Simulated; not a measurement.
# LiHgS: a trial structure relaxed

Where does this trial cell of LiHgS go when cell and atoms are let free?

Program: an electronic-structure code. Level of theory: DFT PBE, scalar-relativistic, plane waves, PAW. These are calculated values, not measurements.

1 further run of the same task is left out (it didn't finish).

**1. Starting point**

It takes space group P4/mmm (No. 123, tetragonal). The conventional cell has a = 3.947 Å, b = 3.947 Å, c = 4.376 Å, α = 90.00°, β = 90.00°, γ = 90.00°. Li (site symmetry 4/mmm) has 2 Hg at 2.19 Å and 4 S at 2.79 Å as nearest neighbours. Around Hg (site symmetry 4/mmm) lie 2 Li at 2.19 Å. S (site symmetry 4/mmm) is surrounded by 4 Li at 2.79 Å.

As a file:

```cif
data_structure
_symmetry_space_group_name_H-M 'P4/mmm'
_symmetry_Int_Tables_number 123
_cell_length_a 3.9475
_cell_length_b 3.9475
_cell_length_c 4.3764
_cell_angle_alpha 90.000
_cell_angle_beta 90.000
_cell_angle_gamma 90.000
_cell_volume 68.19
loop_
_atom_site_label
_atom_site_type_symbol
_atom_site_symmetry_multiplicity
_atom_site_Wyckoff_symbol
_atom_site_fract_x
_atom_site_fract_y
_atom_site_fract_z
_atom_site_occupancy
Li1 Li 1 b 0.00000 0.00000 0.50000 1
Hg1 Hg 1 a 0.00000 0.00000 0.00000 1
S1 S 1 d 0.50000 0.50000 0.50000 1
```

A structure generator made this guess: random cell by space group and Wyckoff sites (P4/mmm, No. 123). Its size is a rough estimate.

**2. The guess as it stands, on a coarse mesh**

Input file input.yaml:

```yaml
crystal:
  lattice:
    - [3.94745542, 0.0, 0.0]
    - [0.0, 3.94745542, 0.0]
    - [0.0, 0.0, 4.37637679]
  atoms:
    - { symbol: Li, position: [0.0, 0.0, 0.5] }
    - { symbol: Hg, position: [0.0, 0.0, 0.0] }
    - { symbol: S, position: [0.5, 0.5, 0.5] }
basis:
  ecutwfc: 420
kpoints:
  mp_grid: { grid: [4, 4, 4] }
hamiltonian:
  xc: pbe
scf:
  occupations: { method: gaussian, width: 0.1 }
  lower_state_search: "off"
output:
  forces: true
  stress: true
  eigenvalues: true
```

Run with:

```console
> dft run input.yaml --threads 1 --pin off --max-ram 2048MiB --backend cpu --events-out ev --progress --plain --runs-dir out
```

The program printed (excerpt; [...] marks lines left out):

```text
[...]
SCF converged after 7 iterations
Free energy (F): -14919.724193 eV
[...]
E sigma→0 (E₀):  -14919.717186 eV
Entropy (-TS):   -0.014015 eV (-4.672 meV/atom)
Fermi energy:    5.417427 eV
[...]
--- Forces (eV/Å), atoms counted from 1 ---
  atom   1  Li     0.00000000     0.00000000     0.00000000
  atom   2  Hg     0.00000000     0.00000000     0.00000000
  atom   3  S      0.00000000    -0.00000000     0.00000000
[...]
--- Stress (GPa, compression-positive) ---
       -7.358878       0.000000       0.000000
        0.000000      -7.358878       0.000000
        0.000000       0.000000      19.037260
  P = ⅓ Tr σ = 1.4398 GPa (14.398 kbar)
--- Band table (eV; the first three rows and the last of 18) ---
  k-point 0: bands = ["-108.4807", "-57.1402", "-56.8470", "-56.8470", "-40.0826", "-5.6412", "-0.8199", "-0.4391", "-0.4391", "-0.3518", "-0.0240", "2.4127", "4.4201", "4.7866", "4.7866", "10.2845", "12.4841", "12.6093", "12.9899"]
[...]
```

Run time: 1.6 s. Hardware: 1 thread of Arm Neoverse V2, shared host; peak memory 0.3 GiB.

Read-out: pressure 1.4 GPa, largest force 0.00 eV/Å, gap on this mesh none (metal). A cheap, loose relaxation comes first.

**3. Rough relaxation on the coarse mesh**

Changes to input.yaml since step 2:

```diff
@@ -22 +22,6 @@
   eigenvalues: true
+relax:
+  adjacent_minimum: "off"
+  f_tol: 0.04
+  max_steps: 70
+  cell: { stress_tol: 0.4 }
```

Run with:

```console
> dft run input.yaml --threads 1 --pin off --max-ram 2048MiB --backend cpu --events-out ev --progress --plain --runs-dir out
```

The program printed:

```text
Warning: RAYON_NUM_THREADS=1 ignored (pool sized by the plan → 1); use --threads N
Engine: dft, aarch64-unknown-linux-gnu
Pseudopotentials: kind: paw
Pseudopotential: Li, paw, valence charge 3, recommended cutoff 420 eV (normal), Li.paw
Pseudopotential: Hg, paw, valence charge 20, recommended cutoff 420 eV (normal), Hg.paw
Pseudopotential: S, paw, valence charge 6, recommended cutoff 420 eV (normal), S.paw
Functional definition: PBE
  parameter kappa = 0.804
  parameter beta = 0.06672455060314922
  exchange = pbe_x(kappa = kappa, mu = beta*pi^2/3)
  correlation = pbe_c(beta = beta)
Crystal: 3 atoms, lattice volume = 68.194 Å³
Basis set: ecut = 420 eV, 1335 PW (Γ), exchange–correlation on 54×54×60 points (8 copies of the dense FFT grid, shifted against one another)
Bands: 19, of which v1, the nominal top of the filled ones, is band 15 counted from 1 (14 counted from 0)
Symmetry: 16 space group operations
Space group: P4/mmm (ITA 123), of the structure as read, at distance tolerance 4.1e-5 Å
k-points: 18 of 64
Non-local potential: Li, projectors of the file, l = 0: 3, l = 1: 2, l = 2: 1
Non-local potential: Hg, projectors of the file, l = 0: 3, l = 1: 2, l = 2: 2, l = 3: 1
Non-local potential: S, projectors of the file, l = 0: 2, l = 1: 2, l = 2: 2
PAW form: soft (Blöchl's): semilocal exchange-correlation on the pseudo side does not see the compensation charge
PAW one-centre angular grid: Li, 110 points (default); XC on 64 Gauss nodes
PAW one-centre angular grid: Hg, 590 points (default); XC on 64 Gauss nodes
PAW one-centre angular grid: S, 110 points (default); XC on 64 Gauss nodes
Initial density: superposition of atomic densities (neutral atoms: chi_scale 0, normalization atom), corrected by the library's trained network
Initial wavefunctions: pseudopotential atomic-orbital guess
Functional: x = pbe(κ = 0.804, μ = 0.2195149727645171), c = pbe(β = 0.06672455060314922)
SCF iter   1: F=—  HF=-14919.723548 eV  |F-HF|=—  |Δ(HF+E_count)|=         —  Δρ=2.25e-3  dr2=3.85e-3  ethr=1.77e-3  ⟨swp⟩=5.0  Hψ=1481  notcnv=0
preconditioner: auto → Kerker (q_TF=auto, 2.366 Å⁻¹)  [metal: Δε(μ)=0.016 eV  Ē_g=9.918 eV  σ=0.100 eV  W_gap=0.09  n_scr=18 (ndim 8)  ℏωp=19.6 eV  f_vac=0.001  D(μ)=2.88/eV (n_scr^D=26)]
SCF iter   2: F=—  HF=-14919.724195 eV  |F-HF|=—  |Δ(HF+E_count)|=   6.48e-4  Δρ=1.04e-3  dr2=1.09e-3  ethr=1.33e-5  ⟨swp⟩=2.0  Hψ=628  notcnv=0
SCF iter   3: F=—  HF=-14919.724159 eV  |F-HF|=—  |Δ(HF+E_count)|=   3.69e-5  Δρ=3.32e-4  dr2=1.07e-4  ethr=3.75e-6  ⟨swp⟩=2.2  Hψ=476  notcnv=0
SCF iter   4: F=—  HF=-14919.724196 eV  |F-HF|=—  |Δ(HF+E_count)|=   3.71e-5  Δρ=1.17e-4  dr2=1.28e-5  ethr=3.67e-7  ⟨swp⟩=2.2  Hψ=414  notcnv=0
SCF iter   5: F=—  HF=-14919.724192 eV  |F-HF|=—  |Δ(HF+E_count)|=   3.67e-6  Δρ=3.15e-5  dr2=8.29e-7  ethr=4.43e-8  ⟨swp⟩=2.0  Hψ=532  notcnv=0
SCF iter   6: F=—  HF=-14919.724193 eV  |F-HF|=—  |Δ(HF+E_count)|=   9.27e-7  Δρ=1.35e-5  dr2=1.57e-7  ethr=2.86e-9  ⟨swp⟩=2.2  Hψ=467  notcnv=0
SCF iter   7: F=-14919.724193 eV  HF=-14919.724193 eV  |F-HF|=5.07e-9  |Δ(HF+E_count)|=   1.95e-7  Δρ=4.44e-6  dr2=2.06e-8  ethr=3.45e-10  ⟨swp⟩=5.1  Hψ=1321  notcnv=0
SCF 1 converged in 7 iterations: F = -14919.724193 eV  dr2 = 2.06e-8
relax step   1: F+E_penalty+E_count = -14919.72419308 eV  Δ(F+E_penalty+E_count) = +0.000e0 eV  max|allowed force component| = 1.972e-30 eV/Å  Δτ_max = 0.0000 Å  P = +1.440 GPa  Ω = 68.194 Å³  (7 SCF iters, dr2 threshold 1.00e-7 eV, accepted)
Crystal: 3 atoms, lattice volume = 66.309 Å³
Basis set: ecut = 420 eV, 1295 PW (Γ), exchange–correlation on 54×54×60 points (8 copies of the dense FFT grid, shifted against one another)
Initial density: handed on by an earlier stage of this run
Initial wavefunctions: those handed on with the density
iter 1 solved again at ethr=2.41e-5 eV; its pass at ethr=3.10e-3 eV (dr2=7.00e-3 eV) is discarded
SCF iter   1: F=—  HF=-14920.261227 eV  |F-HF|=—  |Δ(HF+E_count)|=         —  Δρ=2.94e-3  dr2=7.69e-3  ethr=2.41e-5  ⟨swp⟩=2.2  Hψ=2102  notcnv=0
preconditioner: auto → Kerker (q_TF=auto, 2.377 Å⁻¹)  [metal: Δε(μ)=0.021 eV  Ē_g=9.987 eV  σ=0.100 eV  W_gap=0.12  n_scr=18 (ndim 8)  ℏωp=19.9 eV  f_vac=0.004  D(μ)=2.34/eV (n_scr^D=18)]
SCF iter   2: F=—  HF=-14920.259856 eV  |F-HF|=—  |Δ(HF+E_count)|=   1.37e-3  Δρ=1.60e-3  dr2=2.91e-3  ethr=2.41e-5  ⟨swp⟩=1.0  Hψ=342  notcnv=0
SCF iter   3: F=—  HF=-14920.259229 eV  |F-HF|=—  |Δ(HF+E_count)|=   6.27e-4  Δρ=4.83e-4  dr2=3.73e-4  ethr=1.00e-5  ⟨swp⟩=1.0  Hψ=342  notcnv=0
SCF iter   4: F=—  HF=-14920.259210 eV  |F-HF|=—  |Δ(HF+E_count)|=   1.94e-5  Δρ=1.70e-4  dr2=3.97e-5  ethr=1.29e-6  ⟨swp⟩=2.0  Hψ=459  notcnv=0
SCF iter   5: F=—  HF=-14920.259145 eV  |F-HF|=—  |Δ(HF+E_count)|=   6.49e-5  Δρ=5.60e-5  dr2=4.26e-6  ethr=1.37e-7  ⟨swp⟩=2.2  Hψ=449  notcnv=0
SCF iter   6: F=-14920.259146 eV  HF=-14920.259146 eV  |F-HF|=1.16e-7  |Δ(HF+E_count)|=   8.06e-7  Δρ=1.48e-5  dr2=2.25e-7  ethr=1.03e-9  ⟨swp⟩=3.7  Hψ=1537  notcnv=0
SCF 2 converged in 6 iterations: F = -14920.259146 eV  dr2 = 2.25e-7
relax step   2: F+E_penalty+E_count = -14920.25914568 eV  Δ(F+E_penalty+E_count) = -5.350e-1 eV  max|allowed force component| = 1.808e-29 eV/Å  Δτ_max = 0.0000 Å  P = +0.389 GPa  Ω = 66.309 Å³  energy of the carried Pulay correction = +1.970e-4 eV  (6 SCF iters, dr2 threshold 3.00e-7 eV, accepted)
Crystal: 3 atoms, lattice volume = 63.328 Å³
Basis set: ecut = 420 eV, 1217 PW (Γ), exchange–correlation on 54×54×60 points (8 copies of the dense FFT grid, shifted against one another)
iter 1 solved again at ethr=4.82e-5 eV; its pass at ethr=3.10e-3 eV (dr2=1.40e-2 eV) is discarded
SCF iter   1: F=—  HF=-14920.621946 eV  |F-HF|=—  |Δ(HF+E_count)|=         —  Δρ=4.73e-3  dr2=1.51e-2  ethr=4.82e-5  ⟨swp⟩=2.0  Hψ=2201  notcnv=0
preconditioner: auto → none  [insulator: Δε(μ)=0.147 eV  Ē_g=10.098 eV  σ=0.100 eV  W_gap=0.64  n_scr=14 (ndim 8)  ℏωp=20.3 eV  f_vac=0.004  D(μ)=2.46/eV (n_scr^D=20)  ε∞_Penn≈5.1]
SCF iter   2: F=—  HF=-14920.617431 eV  |F-HF|=—  |Δ(HF+E_count)|=   4.51e-3  Δρ=1.03e-3  dr2=5.88e-4  ethr=4.82e-5  ⟨swp⟩=2.0  Hψ=488  notcnv=0
SCF iter   3: F=—  HF=-14920.617361 eV  |F-HF|=—  |Δ(HF+E_count)|=   7.04e-5  Δρ=4.03e-4  dr2=7.61e-5  ethr=2.03e-6  ⟨swp⟩=2.0  Hψ=478  notcnv=0
SCF iter   4: F=—  HF=-14920.617406 eV  |F-HF|=—  |Δ(HF+E_count)|=   4.51e-5  Δρ=4.42e-5  dr2=6.64e-7  ethr=2.63e-7  ⟨swp⟩=2.1  Hψ=517  notcnv=0
iter 5 did not close the SCF: its close was put off for the readings that it lacked (scf_convergence_deferred on its scf_iter line)
SCF iter   5: F=-14920.617406 eV  HF=-14920.617406 eV  |F-HF|=1.66e-8  |Δ(HF+E_count)|=   3.60e-7  Δρ=7.11e-6  dr2=2.66e-8  ethr=2.29e-9  ⟨swp⟩=2.0  Hψ=573  notcnv=0
SCF iter   6: F=-14920.617406 eV  HF=-14920.617406 eV  |F-HF|=5.29e-9  |Δ(HF+E_count)|=   1.90e-9  Δρ=3.17e-6  dr2=6.46e-9  ethr=9.19e-11  ⟨swp⟩=2.1  Hψ=1227  notcnv=0
SCF 3 converged in 6 iterations: F = -14920.617406 eV  dr2 = 6.46e-9
relax step   3: F+E_penalty+E_count = -14920.61740647 eV  Δ(F+E_penalty+E_count) = -3.583e-1 eV  max|allowed force component| = 7.428e-30 eV/Å  Δτ_max = 0.0000 Å  P = +0.689 GPa  Ω = 63.328 Å³  energy of the carried Pulay correction = +5.525e-4 eV  (6 SCF iters, dr2 threshold 3.00e-7 eV, accepted)
[... from here on, the SCF cycles and remarks between the steps are left out ...]
relax step   4: F+E_penalty+E_count = -14920.79456403 eV  Δ(F+E_penalty+E_count) = -1.772e-1 eV  max|allowed force component| = 1.348e-29 eV/Å  Δτ_max = 0.0000 Å  P = +1.212 GPa  Ω = 61.926 Å³  energy of the carried Pulay correction = +7.021e-4 eV  (6 SCF iters, dr2 threshold 3.00e-7 eV, accepted)
relax step   5: F+E_penalty+E_count = -14920.89385921 eV  Δ(F+E_penalty+E_count) = -9.930e-2 eV  max|allowed force component| = 2.104e-30 eV/Å  Δτ_max = 0.0000 Å  P = +0.167 GPa  Ω = 63.071 Å³  energy of the carried Pulay correction = +4.959e-4 eV  (6 SCF iters, dr2 threshold 3.00e-7 eV, accepted)
relax step   6: F+E_penalty+E_count = -14920.98040090 eV  Δ(F+E_penalty+E_count) = -8.654e-2 eV  max|allowed force component| = 2.185e-30 eV/Å  Δτ_max = 0.0000 Å  P = +0.745 GPa  Ω = 61.409 Å³  energy of the carried Pulay correction = +6.824e-4 eV  (6 SCF iters, dr2 threshold 3.00e-7 eV, accepted)
relax step   7: F+E_penalty+E_count = -14920.98554135 eV  Δ(F+E_penalty+E_count) = -5.140e-3 eV  max|allowed force component| = 4.536e-30 eV/Å  Δτ_max = 0.0000 Å  P = -0.400 GPa  Ω = 62.982 Å³  energy of the carried Pulay correction = +4.309e-4 eV  (6 SCF iters, dr2 threshold 3.00e-7 eV, accepted)
relax step   8: F+E_penalty+E_count = -14920.98690597 eV  Δ(F+E_penalty+E_count) = -1.365e-3 eV  max|allowed force component| = 1.185e-29 eV/Å  Δτ_max = 0.0000 Å  P = +0.036 GPa  Ω = 62.366 Å³  energy of the carried Pulay correction = +5.260e-4 eV  (5 SCF iters, dr2 threshold 3.00e-7 eV, accepted)
relax step   9: F+E_penalty+E_count = -14921.03685184 eV  Δ(F+E_penalty+E_count) = -4.995e-2 eV  max|allowed force component| = 2.160e-29 eV/Å  Δτ_max = 0.0000 Å  P = +1.220 GPa  Ω = 62.366 Å³  stress off target by 3.38e0 GPa  SCF on the basis re-selected at this cell (its energy is not comparable with the rows above)  (6 SCF iters)
relax step  10: F+E_penalty+E_count = -14921.07044075 eV  Δ(F+E_penalty+E_count) = -3.359e-2 eV  max|allowed force component| = 8.809e-30 eV/Å  Δτ_max = 0.0000 Å  P = +0.637 GPa  Ω = 64.331 Å³  energy of the carried Pulay correction = -2.866e-4 eV  (7 SCF iters, dr2 threshold 3.00e-7 eV, accepted)
relax step  11: F+E_penalty+E_count = -14921.10166199 eV  Δ(F+E_penalty+E_count) = -3.122e-2 eV  max|allowed force component| = 6.508e-30 eV/Å  Δτ_max = 0.0000 Å  P = +0.510 GPa  Ω = 65.892 Å³  energy of the carried Pulay correction = -5.136e-4 eV  (6 SCF iters, dr2 threshold 3.00e-7 eV, accepted)
relax step  12: F+E_penalty+E_count = -14921.12158410 eV  Δ(F+E_penalty+E_count) = -1.992e-2 eV  max|allowed force component| = 5.341e-31 eV/Å  Δτ_max = 0.0000 Å  P = +0.492 GPa  Ω = 67.452 Å³  energy of the carried Pulay correction = -7.356e-4 eV  (7 SCF iters, dr2 threshold 3.00e-7 eV, accepted)
relax step  13: F+E_penalty+E_count = -14921.13196609 eV  Δ(F+E_penalty+E_count) = -1.038e-2 eV  max|allowed force component| = 2.835e-31 eV/Å  Δτ_max = 0.0000 Å  P = +0.047 GPa  Ω = 69.985 Å³  energy of the carried Pulay correction = -1.076e-3 eV  (7 SCF iters, dr2 threshold 3.00e-7 eV, accepted)
relax step  14: F+E_penalty+E_count = -14921.13354479 eV  Δ(F+E_penalty+E_count) = -1.579e-3 eV  max|allowed force component| = 1.226e-30 eV/Å  Δτ_max = 0.0000 Å  P = -0.072 GPa  Ω = 71.462 Å³  energy of the carried Pulay correction = -1.273e-3 eV  (6 SCF iters, dr2 threshold 3.00e-7 eV, accepted)
relax step  15: F+E_penalty+E_count = -14921.13404258 eV  Δ(F+E_penalty+E_count) = -4.978e-4 eV  max|allowed force component| = 7.842e-31 eV/Å  Δτ_max = 0.0000 Å  P = +0.004 GPa  Ω = 70.871 Å³  energy of the carried Pulay correction = -1.195e-3 eV  (8 SCF iters, accepted)
relax step  16: F+E_penalty+E_count = -14921.14048352 eV  Δ(F+E_penalty+E_count) = -6.441e-3 eV  max|allowed force component| = 2.635e-31 eV/Å  Δτ_max = 0.0000 Å  P = +0.189 GPa  Ω = 70.871 Å³  stress off target by 5.47e-1 GPa  SCF on the basis re-selected at this cell (its energy is not comparable with the rows above)  (6 SCF iters)
relax step  17: F+E_penalty+E_count = -14921.14369787 eV  Δ(F+E_penalty+E_count) = -3.214e-3 eV  max|allowed force component| = 2.136e-30 eV/Å  Δτ_max = 0.0000 Å  P = +0.136 GPa  Ω = 72.065 Å³  energy of the carried Pulay correction = -1.371e-4 eV  (6 SCF iters, dr2 threshold 3.00e-7 eV, accepted)
relax step  18: F+E_penalty+E_count = -14921.14493971 eV  Δ(F+E_penalty+E_count) = -1.242e-3 eV  max|allowed force component| = 5.629e-31 eV/Å  Δτ_max = 0.0000 Å  P = +0.030 GPa  Ω = 73.595 Å³  energy of the carried Pulay correction = -3.152e-4 eV  (8 SCF iters, accepted)
iter 1 solved again at ethr=4.92e-8 eV; its pass at ethr=3.10e-3 eV (dr2=1.43e-5 eV) is discarded
SCF iter   1: F=—  HF=-14921.144266 eV  |F-HF|=—  |Δ(HF+E_count)|=         —  Δρ=2.22e-4  dr2=1.20e-6  ethr=4.92e-8  ⟨swp⟩=3.0  Hψ=2427  notcnv=0
preconditioner: auto → Kerker (q_TF=auto, 2.336 Å⁻¹)  [metal: Δε(μ)=0.075 eV  Ē_g=9.967 eV  σ=0.100 eV  W_gap=0.38  n_scr=16 (ndim 8)  ℏωp=18.9 eV  f_vac=0.008  D(μ)=1.67/eV (n_scr^D=8)]
SCF iter   2: F=—  HF=-14921.144962 eV  |F-HF|=—  |Δ(HF+E_count)|=   6.97e-4  Δρ=1.12e-4  dr2=2.88e-7  ethr=4.13e-9  ⟨swp⟩=2.0  Hψ=531  notcnv=0
SCF iter   3: F=—  HF=-14921.145183 eV  |F-HF|=—  |Δ(HF+E_count)|=   2.20e-4  Δρ=8.77e-6  dr2=4.09e-9  ethr=9.94e-10  ⟨swp⟩=2.0  Hψ=531  notcnv=0
SCF iter   4: F=-14921.145184 eV  HF=-14921.145184 eV  |F-HF|=1.31e-9  |Δ(HF+E_count)|=   1.22e-6  Δρ=7.62e-7  dr2=3.97e-10  ethr=6.62e-12  ⟨swp⟩=5.2  Hψ=1345  notcnv=0
SCF 19 converged in 4 iterations: F = -14921.145184 eV  dr2 = 3.97e-10
relax step  19: F+E_penalty+E_count = -14921.14518414 eV  Δ(F+E_penalty+E_count) = -2.444e-4 eV  max|allowed force component| = 3.558e-30 eV/Å  Δτ_max = 0.0000 Å  P = +0.026 GPa  Ω = 73.595 Å³  stress off target by 3.10e-2 GPa  SCF on the basis re-selected at this cell (its energy is not comparable with the rows above)  (4 SCF iters)
basis re-selected at this cell: Δ(F+E_penalty+E_count) = -2.444e-4 eV, ΔP = -0.005 GPa vs the last step (what re-selecting the basis moved, of the pressure what is left beyond the Pulay correction that the steps carried, after the strain that the cell walked since its last selection, with what the two solves' SCF thresholds leave and, on support functions, any second-order correction that the steps lacked; it is no measure of the basis error at this ecutwfc). This SCF's stress stands 3.10e-2 GPa from its target on what of the cell is left free (relax.cell.stress_tol is 4.00e-1 GPa) and its largest allowed force component is 3.56e-30 eV/Å (relax.f_tol is 4.00e-2 eV/Å): within both
SCF converged after 4 iterations
Free energy (F): -14921.145184 eV
Harris-Foulkes:  -14921.145184 eV  (|F-HF|=1.31e-9)
Internal energy: -14921.136815 eV  (E = F + TS)
E sigma→0 (E₀):  -14921.141000 eV
Entropy (-TS):   -0.008369 eV (-2.790 meV/atom)
Fermi energy:    4.468879 eV
--- Per-component energies (eV) ---
  E_band       = -636.770015
  E_kinetic    = 732.400158
  E_local      = -4015.261526  (includes V_loc(G=0)·N_el)
  E_nonlocal   = 68.797629
  E_hartree    = 1700.980173
  E_xc         = -327.098564
  E_vxc        = -361.717598  (∫ρ·V_xc dr)
  E_paw        = -10567.445735  (= ΣΔE_a)
  E_vpaw       = -462.950323  (= ΣTr[D̂ρ^β])
  E_aug_tail   = 0.000932  (compensation charges beyond the density's cutoff)
  E_ewald      = -2513.509882
  E_smearing   = -0.008369  (= −TS)
  E_closure    = 0.000000  (closes the sum)
  Σ components = -14921.145184   (vs F -14921.145184, Δ=0.00e0)
--- Forces (eV/Å), atoms counted from 1 ---
  atom   1  Li     0.00000000     0.00000000     0.00000000
  atom   2  Hg    -0.00000000    -0.00000000     0.00000000
  atom   3  S      0.00000000     0.00000000     0.00000000
  max |Σ_I F_I| component: 3.53e-30 eV/Å
--- Stress (GPa, compression-positive) ---
        0.030966       0.000000       0.000000
        0.000000       0.030966       0.000000
        0.000000       0.000000       0.015027
  P = ⅓ Tr σ = 0.0257 GPa (0.257 kbar)
--- Band table (eV; the first three rows and the last of 18) ---
  k-point 0: bands = ["-108.5164", "-56.9726", "-56.9634", "-56.9634", "-39.9333", "-7.2835", "-1.1064", "-0.9470", "-0.1698", "-0.1698", "0.0097", "0.6897", "2.2892", "4.3983", "4.3983", "8.8786", "12.0873", "12.2355", "14.4922"]
  k-point 1: bands = ["-108.5164", "-56.9726", "-56.9634", "-56.9634", "-39.9333", "-7.2796", "-1.1063", "-0.9487", "-0.1706", "-0.1706", "0.0097", "0.3734", "2.9456", "4.4031", "4.4031", "7.8846", "12.2270", "12.7595", "14.2247"]
  k-point 2: bands = ["-108.5164", "-56.9726", "-56.9634", "-56.9634", "-39.9332", "-7.2756", "-1.1063", "-0.9507", "-0.1714", "-0.1714", "0.0097", "0.1567", "3.6361", "4.4079", "4.4079", "6.9528", "12.2187", "13.2414", "14.0004"]
  k-point 17: bands = ["-108.5160", "-56.9750", "-56.9750", "-56.9709", "-39.9262", "-5.8707", "-0.8932", "-0.5773", "-0.5773", "-0.2102", "0.3556", "1.4029", "1.4029", "4.5011", "6.0319", "8.3359", "8.3359", "9.8428", "13.7395"]
--- Relaxed structure (16 steps of the walk, 16 accepted, 3 SCFs on fresh bases) ---
  F+E_penalty+E_count = -14921.14518414 eV   max|allowed force component| = 3.558e-30 eV/Å   (the final SCF, on the basis selected at the relaxed cell)
  cell:  # Å, volume = 73.5950 Å³
    - [3.310287812632726, 3.4163777722390965e-33, 0.0]
    - [3.4163777722390965e-33, 3.310287812632726, 0.0]
    - [0.0, 0.0, 6.71609688989463]
  atoms:
    - { symbol: Li, position: [-2.8752564154909624e-34, -1.1053791787349255e-35, 0.5] }
    - { symbol: Hg, position: [3.009934798187401e-34, -2.096408787255893e-35, 0.0] }
    - { symbol: S, position: [0.5, 0.5, 0.5] }
```

It took 30 s on 1 thread of Arm Neoverse V2, shared host; peak memory 0.33 GiB.

The steps of the relaxation:

| step | energy from step 1 (eV/cell) | largest force component (eV/Å) | pressure (GPa) | volume (Å³) |
| --- | --- | --- | --- | --- |
| 1 | 0.0000 | 0.0000 | 1.44 | 68.19 |
| 2 | -0.5350 | 0.0000 | 0.39 | 66.31 |
| 3 | -0.8932 | 0.0000 | 0.69 | 63.33 |
| 4 | -1.0704 | 0.0000 | 1.21 | 61.93 |
| 5 | -1.1697 | 0.0000 | 0.17 | 63.07 |
| 6 | -1.2562 | 0.0000 | 0.74 | 61.41 |
| 7 | -1.2613 | 0.0000 | -0.40 | 62.98 |
| 8 | -1.2627 | 0.0000 | 0.04 | 62.37 |
| 9 | -1.3127 | 0.0000 | 1.22 | 62.37 |
| 10 | -1.3462 | 0.0000 | 0.64 | 64.33 |
| 11 | -1.3775 | 0.0000 | 0.51 | 65.89 |
| 12 | -1.3974 | 0.0000 | 0.49 | 67.45 |
| 13 | -1.4078 | 0.0000 | 0.05 | 69.98 |
| 14 | -1.4094 | 0.0000 | -0.07 | 71.46 |
| 15 | -1.4099 | 0.0000 | 0.00 | 70.87 |
| 16 | -1.4163 | 0.0000 | 0.19 | 70.87 |
| 17 | -1.4195 | 0.0000 | 0.14 | 72.06 |
| 18 | -1.4207 | 0.0000 | 0.03 | 73.60 |
| 19 | -1.4210 | 0.0000 | 0.03 | 73.60 |

Step 1 is the start. Steps 9, 16, 19 each repeat the geometry before them on a plane-wave basis chosen anew, so the energy can jump there without any move.

|  | before | after | change |
| --- | --- | --- | --- |
| a (Å) | 3.947 | 3.310 | -16.1 % |
| b (Å) | 3.947 | 3.310 | -16.1 % |
| c (Å) | 4.376 | 6.716 | +53.5 % |
| volume (Å³/atom) | 22.73 | 24.53 | +7.9 % |
| shortest distance (Å) | 2.188 | 2.341 | +7.0 % |
| space group (0.01 Å) | P4/mmm | P4/mmm | same |

Forces and stress were held to the start's 16 operations: a distortion of lower symmetry was not tested.

(Continued in part 2 of 2.)
